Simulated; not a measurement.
Write a Python script for the program through its Python package that makes a single point in a Gaussian basis of C2H9GeN, SMILES CC[NH][GeH3]. Use: MP2, def2-TZVP basis, multiplicity 1.

```yaml
atoms:
  - { symbol: C, position_ang: [-0.8555, 1.7340, -0.2357] }
  - { symbol: C, position_ang: [-0.3172, 0.5075, 0.3557] }
  - { symbol: N, position_ang: [0.1335, -0.3731, -0.7183] }
  - { symbol: Ge, position_ang: [0.8692, -1.9480, 0.0645] }
  - { symbol: H, position_ang: [-0.1241, 2.3240, -0.8342] }
  - { symbol: H, position_ang: [-1.2875, 2.4508, 0.5609] }
  - { symbol: H, position_ang: [-1.7159, 1.5244, -0.9250] }
  - { symbol: H, position_ang: [-1.0701, 0.0184, 0.9383] }
  - { symbol: H, position_ang: [0.5251, 0.8038, 1.0820] }
  - { symbol: H, position_ang: [0.9945, 0.0798, -1.1358] }
  - { symbol: H, position_ang: [1.3409, -2.8866, -1.0206] }
  - { symbol: H, position_ang: [-0.3478, -2.6656, 0.8207] }
  - { symbol: H, position_ang: [1.8754, -1.6040, 1.0624] }
```

The script, `c2h9gen.py`:
```python
'''Single point of C2H9GeN.'''

import dft


def main() -> None:
    mol = (
        dft.Crystal.molecule()
        .atom('C', [-0.8555, 1.734, -0.2357])
        .atom('C', [-0.3172, 0.5075, 0.3557])
        .atom('N', [0.1335, -0.3731, -0.7183])
        .atom('Ge', [0.8692, -1.948, 0.0645])
        .atom('H', [-0.1241, 2.324, -0.8342])
        .atom('H', [-1.2875, 2.4508, 0.5609])
        .atom('H', [-1.7159, 1.5244, -0.925])
        .atom('H', [-1.0701, 0.0184, 0.9383])
        .atom('H', [0.5251, 0.8038, 1.082])
        .atom('H', [0.9945, 0.0798, -1.1358])
        .atom('H', [1.3409, -2.8866, -1.0206])
        .atom('H', [-0.3478, -2.6656, 0.8207])
        .atom('H', [1.8754, -1.604, 1.0624])
    )

    calc = (
        mol.calculation()
        .basis(gaussian='def2-TZVP')
        .correlation('MP2')
    )
    print(calc.to_yaml())
    summary = calc.session().plan(threads=1).execute().report

    print(f'E = {summary["free_energy_ev"]:.6f} eV = {summary["free_energy_ev"] / 27.211386246:.7f} Ha')
    print('converged:', summary['converged'], ' doubts:', summary['published_state_doubts'] or 'none')

    parts = summary['correlation']
    for name in ('random_phase', 'coupled_cluster', 'perturbative'):
        if name in parts:
            print(f'{name:16s} {parts[name]["energy"]["hartree"]:12.7f} Ha')
    if 'second_order' in parts:
        pair = parts['second_order']
        print(f'MP2 same spin {pair["same_spin"]["hartree"]:.7f} Ha, opposite spin {pair["opposite_spin"]["hartree"]:.7f} Ha')

    state = summary['mean_field']['state']
    print(f'mean field: {state["energy"]["hartree"]:.7f} Ha, <S^2> = {abs(state["spin_squared"]):.4f}, stability: {state.get("stability", {}).get("kind")}')


if __name__ == '__main__':
    main()
```

```console
$ python c2h9gen.py
crystal:
  periodic: [false, false, false]
  atoms:
    - { symbol: C, position_ang: [-0.8555, 1.734, -0.2357] }
    - { symbol: C, position_ang: [-0.3172, 0.5075, 0.3557] }
    - { symbol: "N", position_ang: [0.1335, -0.3731, -0.7183] }
    - { symbol: Ge, position_ang: [0.8692, -1.948, 0.0645] }
    - { symbol: H, position_ang: [-0.1241, 2.324, -0.8342] }
    - { symbol: H, position_ang: [-1.2875, 2.4508, 0.5609] }
    - { symbol: H, position_ang: [-1.7159, 1.5244, -0.925] }
    - { symbol: H, position_ang: [-1.0701, 0.0184, 0.9383] }
    - { symbol: H, position_ang: [0.5251, 0.8038, 1.082] }
    - { symbol: H, position_ang: [0.9945, 0.0798, -1.1358] }
    - { symbol: H, position_ang: [1.3409, -2.8866, -1.0206] }
    - { symbol: H, position_ang: [-0.3478, -2.6656, 0.8207] }
    - { symbol: H, position_ang: [1.8754, -1.604, 1.0624] }
basis:
  gaussian:
    orbitals: def2-TZVP
correlation:
  method: mp2

E = -60181.465157 eV = -2211.6280520 Ha
converged: True  doubts: none
MP2 same spin -0.1990720 Ha, opposite spin -0.6153880 Ha
mean field: -2210.8135920 Ha, <S^2> = 0.0000, stability: minimum
```

Total energies depend on the basis set; only differences at equal settings carry meaning. The geometry is a force-field or estimated start, not a minimum of this method, and the basis set is short of its limit. Inner cores stay frozen; a filled d shell under the valence of the heavier atoms is correlated with it. S² is that of the Hartree-Fock reference. Run time: 8.2 s on 1 thread of Arm Neoverse V1 (shared host), peak memory 0.47 GiB.

(A comment or docstring line of the script was reworded after the run, the code is as it ran; lines on the test bed's own set-up are left out of the output.)
